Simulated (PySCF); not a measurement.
# CH₈ClNSi₄: a tour of settings

Which settings matter for CH₈ClNSi₄ (`N#C[SiH2][Si]([SiH3])([SiH3])Cl`), and how do bad ones show?

Computed with PySCF 2.14.0, with density-fitted response routines of our own, on a single molecule, in the gas phase or a continuum. Atoms count from 0, in the outputs and in this text.

## 1. Starting geometry

15 atoms, charge 0, multiplicity 1; geometry from: GFN2-xTB.

Bonds of the start (Å): N0–C1 1.15, C1–Si2 1.87, Si2–Si3 2.35, Si3–Si4 2.35, Si3–Si5 2.35, Si3–Cl6 2.10, Si2–H7 1.47, Si2–H8 1.47, Si4–H9 1.47, Si4–H10 1.47, Si4–H11 1.46, Si5–H12 1.46, Si5–H13 1.47, Si5–H14 1.47.

## 2. NMR shieldings: PBE0/pcSseg-1 in dichloromethane

The job: settings as JSON, then the geometry in Å.

```
{"job": {"kind": "nmr", "xc": "PBE0", "basis": "pcSseg-1", "solvent": "dichloromethane", "pop": true}, "charge": 0, "multiplicity": 1}
N     -1.813629    -1.057630    -2.797537
C     -1.930951    -0.780195    -1.691493
Si    -2.056900    -0.315569     0.111855
Si     0.151569     0.217527     0.718910
Si     1.557293    -1.664019     0.652984
Si     0.920829     2.148688    -0.376329
Cl     0.002212     0.740223     2.748522
H     -3.056994     0.759996     0.121534
H     -2.682007    -1.493959     0.726570
H      2.900748    -1.392031     1.171018
H      1.031804    -2.798625     1.417985
H      1.688950    -2.090662    -0.740116
H      1.026339     1.855836    -1.805693
H      2.238242     2.585222     0.093663
H      0.018081     3.293188    -0.222753
```

Level: GIAO PBE0/pcSseg-1 NMR shielding, non-relativistic, IEF-PCM dichloromethane.

The run is started by

```bash
> OMP_NUM_THREADS=1 python probes_run.py task.json out
```

This one command runs all jobs of the session in turn.

Standard output:

```text
coarse grid: 15232 points
cycle   1  E = -1714.9695459684  dE =  2.187e-01  |g| = 4.181e-01  |ddm| = 3.568e+00
cycle   2  E = -1714.8925143113  dE =  7.703e-02  |g| = 7.166e-01  |ddm| = 1.013e+00
cycle   3  E = -1715.0138237527  dE = -1.213e-01  |g| = 1.348e-01  |ddm| = 5.893e-01
cycle   4  E = -1715.0177160010  dE = -3.892e-03  |g| = 3.403e-02  |ddm| = 1.300e-01
cycle   5  E = -1715.0179804792  dE = -2.645e-04  |g| = 6.276e-03  |ddm| = 3.476e-02
cycle   6  E = -1715.0179895963  dE = -9.117e-06  |g| = 1.349e-03  |ddm| = 9.208e-03
final grid: 124632 points
cycle   7  E = -1715.0538684456  dE = -1.930e-05  |g| = 3.370e-03  |ddm| = 1.721e-02
cycle   8  E = -1715.0538685789  dE = -1.332e-07  |g| = 2.486e-03  |ddm| = 4.864e-03
cycle   9  E = -1715.0538695020  dE = -9.232e-07  |g| = 1.160e-03  |ddm| = 2.842e-03
cycle  10  E = -1715.0538697827  dE = -2.807e-07  |g| = 2.734e-04  |ddm| = 7.833e-04
cycle  11  E = -1715.0538698000  dE = -1.728e-08  |g| = 4.423e-05  |ddm| = 2.513e-04
cycle  12  E = -1715.0538698005  dE = -4.766e-10  |g| = 1.060e-05  |ddm| = 6.817e-05
converged SCF energy = -1715.0538698005

GIAO shielding tensors (ppm)
atom      isotropic    diamagn.    paramagn.     s11        s22        s33       span
  0 N      -83.644     339.788    -423.432   -273.292   -273.206    295.566    568.858
  1 C       59.345     263.301    -203.955    -56.670    -54.245    288.951    345.621
  2 Si     449.951     879.398    -429.447    421.865    456.496    471.492     49.627
  3 Si     358.522     880.114    -521.592    290.314    326.315    458.938    168.623
  4 Si     450.606     880.298    -429.692    427.762    447.444    476.611     48.849
  5 Si     450.672     880.303    -429.631    427.848    447.468    476.701     48.853
  6 Cl    1060.288    1149.162     -88.873   1004.474   1083.157   1093.234     88.760
  7 H       27.032      27.517      -0.485     23.762     25.111     32.223      8.461
  8 H       27.032      27.511      -0.480     23.759     25.113     32.223      8.463
  9 H       27.721      29.061      -1.340     24.165     25.735     33.263      9.098
 10 H       27.686      29.044      -1.358     24.253     25.683     33.123      8.870
 11 H       27.926      29.993      -2.066     24.349     26.076     33.355      9.006
 12 H       27.927      29.998      -2.071     24.346     26.077     33.357      9.011
 13 H       27.722      29.065      -1.343     24.165     25.737     33.265      9.100
 14 H       27.688      29.048      -1.360     24.256     25.681     33.128      8.872
```

Run time: 26 s. Hardware: 1 thread of Arm Neoverse V2, shared host; peak memory 0.99 GiB.

The references, computed at this level on geometries of the same kind, shield at (ppm): ¹H TMS 31.69, ¹³C TMS 187.7, ²⁹Si TMS 349.0, ¹⁵N NH3 270.2. Their shielding less the atom's gives the shift. The references are single molecules in the same continuum, so shifts against H2O, NH3, PH3, H3PO4 or CFCl3 are not on the usual liquid scales and can be off by tens of ppm. Atoms listed in one row are averaged.

```
                      atoms                            environment  σ (ppm)  δ (ppm)
                         C1                         nitrile carbon     59.3    128.4
                     H7, H8  hydrogen on a silicon bonded to C, Si    27.03     4.66
H9, H10, H11, H12, H13, H14     hydrogen on a silicon bonded to Si    27.78     3.92
                         N0                       nitrile nitrogen    -83.6    353.9
                        Si3             silicon bonded to Cl, 3 Si    358.5     -9.6
                        Si2           silicon bonded to C, Si, 2 H    450.0   -101.0
                   Si4, Si5              silicon bonded to Si, 3 H    450.6   -101.7
                        Cl6                  chlorine bonded to Si     1060        –
```

The run also stored atomic charges by several schemes (e):

```
   atoms  Mulliken    IAO  Hirshfeld  ESP fit
      N0     -0.26  -0.25      -0.25    -0.47
      C1     -0.17  -0.13      -0.02     0.23
     Si2      0.51   0.47       0.30     0.28
     Si3     -0.12   0.23       0.15     0.09
Si4, Si5      0.32   0.32       0.23     0.20
     Cl6     -0.34  -0.34      -0.16    -0.21
```

Mayer bond orders: N0–C1 2.94, C1–Si2 0.80, Si2–Si3 0.85, Si3–Si4 0.85, Si3–Si5 0.85, Si3–Cl6 0.84.

## 3. Excited states and response: WP04/cc-pVDZ

The job, as its differences from that of step 2:

```diff
@@ -1,2 +1,2 @@
-{"job": {"kind": "nmr", "xc": "PBE0", "basis": "pcSseg-1", "solvent": "dichloromethane", "pop": true}, "charge": 0, "multiplicity": 1}
+{"job": {"kind": "uv", "xc": "WP04", "basis": "cc-pVDZ", "nstates": 1, "ntriplets": 5, "tda": true, "scf": {"damp": 0.3}}, "charge": 0, "multiplicity": 1}
 N     -1.813629    -1.057630    -2.797537
```

Method: TDA WP04/cc-pVDZ, vertical, gas phase, core orbitals frozen in the response.

Standard output:

```text
damping 0.30 in the first 6 cycles
final grid: 124632 points
cycle   1  E = -1735.1653450506  dE =  2.738e-01  |g| = 6.298e-01  |ddm| = 8.120e+00
cycle   2  E = -1735.0994911573  dE =  6.585e-02  |g| = 8.464e-01  |ddm| = 2.267e+00
cycle   3  E = -1734.8610739609  dE =  2.384e-01  |g| = 1.325e+00  |ddm| = 2.689e+00
cycle   4  E = -1734.2898108803  dE =  5.713e-01  |g| = 1.921e+00  |ddm| = 3.955e+00
cycle   5  E = -1733.7612124726  dE =  5.286e-01  |g| = 2.412e+00  |ddm| = 5.482e+00
cycle   6  E = -1727.8498870802  dE =  5.911e+00  |g| = 3.910e+00  |ddm| = 9.733e+00
cycle   7  E = -1704.6821229221  dE =  2.317e+01  |g| = 6.441e+00  |ddm| = 3.258e+01
cycle   8  E = -1734.0667078982  dE = -2.938e+01  |g| = 1.891e+00  |ddm| = 2.994e+01
cycle   9  E = -1733.7095664251  dE =  3.571e-01  |g| = 2.099e+00  |ddm| = 5.788e+00
cycle  10  E = -1735.2544543653  dE = -1.545e+00  |g| = 2.454e-01  |ddm| = 3.704e+00
cycle  11  E = -1735.2657554704  dE = -1.130e-02  |g| = 2.117e-01  |ddm| = 9.750e-01
cycle  12  E = -1735.2772387489  dE = -1.148e-02  |g| = 4.026e-02  |ddm| = 4.093e-01
cycle  13  E = -1735.2776223063  dE = -3.836e-04  |g| = 2.330e-02  |ddm| = 1.140e-01
cycle  14  E = -1735.2777886651  dE = -1.664e-04  |g| = 6.197e-03  |ddm| = 5.915e-02
cycle  15  E = -1735.2777995472  dE = -1.088e-05  |g| = 2.486e-03  |ddm| = 1.866e-02
cycle  16  E = -1735.2778015249  dE = -1.978e-06  |g| = 5.336e-04  |ddm| = 6.335e-03
cycle  17  E = -1735.2778016125  dE = -8.762e-08  |g| = 1.427e-04  |ddm| = 1.456e-03
cycle  18  E = -1735.2778016192  dE = -6.743e-09  |g| = 2.047e-05  |ddm| = 4.035e-04
cycle  19  E = -1735.2778016194  dE = -1.482e-10  |g| = 5.781e-06  |ddm| = 7.722e-05
converged SCF energy = -1735.2778016194

Static polarisability (au): isotropic 124.754, principal 120.230 124.282 129.751

Singlet excitations
state   eV       nm        f      main configurations
  1   5.5647    222.8   0.00606   H->L 0.98

Triplet excitations (Tamm-Dancoff, eV): 5.1158 5.1249 5.6670 5.7026 5.8293
```

Run time: 34 s. Hardware: 1 thread of Arm Neoverse V2, shared host; peak memory 0.75 GiB.

Frontier orbitals and where they lie:

```
orbital      eV                         atoms
 HOMO−3  -10.76    N0 35 %, C1 27 %, Cl6 27 %
 HOMO−2  -10.64     N0 45 %, C1 34 %, Si2 8 %
 HOMO−1   -9.46  Cl6 33 %, Si3 21 %, Si2 19 %
   HOMO   -9.40  Cl6 34 %, Si3 24 %, Si4 17 %
   LUMO   -3.28   Si3 45 %, Si2 17 %, Cl6 8 %
 LUMO+1   -2.76   Si2 29 %, Si3 16 %, N0 11 %
 LUMO+2   -2.69  Si3 26 %, Si2 26 %, Si4 10 %
```

With each of the 1 states as a Gaussian band of 0.4 eV half-width at 1/e, the curve within the window shown has maxima at 222 nm (ε 250) L/(mol cm). Beyond the last state computed it falls off for lack of states. The curve at chosen wavelengths:

nm, ε (L/mol/cm) and a bar:
```
      211        140 ###############
      213        169 ###################
      214        182 #####################
      216        207 #########################
      217        218 ##########################
      219        234 ############################
      220        240 #############################
      222        245 ##############################
      223        245 ##############################
      225        239 #############################
      226        234 ############################
      228        218 ##########################
      229        209 #########################
      231        188 ######################
      232        176 #####################
      234        153 #################
      235        141 ################
      237        118 ############
      238        107 ###########
      240         87 ########
      241         78 #######
      243         61 #####
      244         54 ####
      246         42 ##
      247         36 #
      249         27
```

Leading natural transition orbitals of singlet state 1: the hole lies on Cl6 35 %; Si3 21 %; Si4, Si5 about 13 % each; the particle on Si3 38 %; Cl6 14 %; Si2 12 %.

Ground-state properties from the same run:

```
           property  computed
  dipole moment (D)      2.29
polarisability (Å³)     18.49
 HOMO–LUMO gap (eV)      6.12
      −ε(HOMO) (eV)      9.40
```

Orbitals, density, ELF and potential are computed afterwards from the orbital file.

Frontier orbitals at WP04/cc-pVDZ, with the share of their density that lies nearest to each atom:

```
orbital  energy (eV)                                       lies on
   HOMO        -9.40  Cl6 33 %; Si3 22 %; Si4, Si5 about 14 % each
   LUMO        -3.28                  Si3 36 %; Cl6 13 %; Si2 12 %
```

ELF in a plane through or near 4 of the atoms.

Ten even steps from ' ' (0.00) to '@' (1.00):
```
                                                        
                                                        
                            ::----..                    
                        ..@@@@@@@@@@--                  
                        ==@@@@@@@@@@==..  ....          
                        ..##@@@@@@%%----##@@%%--        
        ..##@@@@**::      ..==**++----##@@@@@@##        
        **@@@@@@@@**..    ::++####==--++%%@@@@++        
        ==%%@@@@##==++####++++##%%%%--..                
          ::==..####..@@@@..**++..==::                  
          ::==  ####..@@@@..##++..==::                  
        ==%%@@@@**==++####++++##%%%%--..                
        **@@@@@@@@**..    ::++####++==++%%@@@@++        
        ..##%%@@++..      ..==**++::--**@@@@@@##        
                          ##@@@@@@%%--::##%%%%==        
                        ==@@@@@@@@@@==    ....          
                        ..@@@@@@@@@@--                  
                            ..----..                    
                                                        
                                                        
```
The map spans 10.6 Å across and 11.6 Å up, centred on the molecule. Atoms in the plane (x, y in Å): Si2 (-2.0, 0.0), Si3 (0.4, 0.0), H10 (0.7, 3.2), H14 (0.7, -3.2).

On the surface of density 0.002 e/bohr³ the electrostatic potential runs from -1.63 V near N0 to 1.85 V near Si2.

(Part 1 of 2 ends here.)
